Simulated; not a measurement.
# C2H4O2Si: the cost of one run

The runs use an electronic-structure code, Gaussian basis; the settings change from run to run.

## (1) The molecule

The geometry comes from an earlier relaxation with PBE0-D4 in a triple-zeta def2 set; it is a stationary point, not always the lowest conformer.

SMILES `O=C1OC1[SiH3]`, 9 atoms, charge 0, spin multiplicity 1.

Atoms are counted from 1 here; the program's logs count them from 0.

Bond lengths: O1–C2 1.181 Å, C2–O3 1.320 Å, C2–C4 1.446 Å, O3–C4 1.535 Å, C4–Si5 1.882 Å, C4–H6 1.089 Å, Si5–H7 1.483 Å, Si5–H8 1.481 Å, Si5–H9 1.484 Å. Angles: O1–C2–O3 138.9°, O1–C2–C4 153.9°, O3–C2–C4 67.2°, C2–O3–C4 60.3°, C2–C4–O3 52.5°, C2–C4–Si5 123.3°, C2–C4–H6 116.1°, O3–C4–Si5 115.4°, O3–C4–H6 111.1°, Si5–C4–H6 118.8°, C4–Si5–H7 109.0°, C4–Si5–H8 108.5°, C4–Si5–H9 107.3°, H7–Si5–H8 110.8°, H7–Si5–H9 110.0°, H8–Si5–H9 111.1°.

## (2) RPA/def2-TZVPD

Set apart from the defaults: multiplicity 3, a grid of angular degree 23.

The input, in.yaml:

```yaml
crystal:
  periodic: [false, false, false]
  atoms:
    - {symbol: O, position_ang: [1.858915, -1.946106, -0.313123]}
    - {symbol: C, position_ang: [1.286346, -0.934926, -0.523192]}
    - {symbol: O, position_ang: [0.818067, -0.251604, -1.551314]}
    - {symbol: C, position_ang: [0.644879, 0.299965, -0.128920]}
    - {symbol: Si, position_ang: [-1.129977, 0.389161, 0.492092]}
    - {symbol: H, position_ang: [1.305211, 1.148536, 0.044988]}
    - {symbol: H, position_ang: [-1.830203, 1.497395, -0.202052]}
    - {symbol: H, position_ang: [-1.791435, -0.906404, 0.213940]}
    - {symbol: H, position_ang: [-1.073502, 0.657783, 1.950482]}
basis:
  gaussian: {orbitals: def2-TZVPD, final_grid: {core_spheres: 8, valence_spheres: 7, degree: 23}}
magnetization: {spin_polarized: true, initial_magnetization: 2}
hamiltonian: {xc: {name: HF}}
correlation: {method: rpa}
```

The run is started by

```sh
$ dft run in.yaml --threads 2 --pin off --events-out ev --progress --plain --max-ram 4352MiB
```

**Question.** How long does this run take on 2 threads of Arm Neoverse V1, shared host, and how much memory does it need?

About 97 s, with a peak of 0.85 GiB.
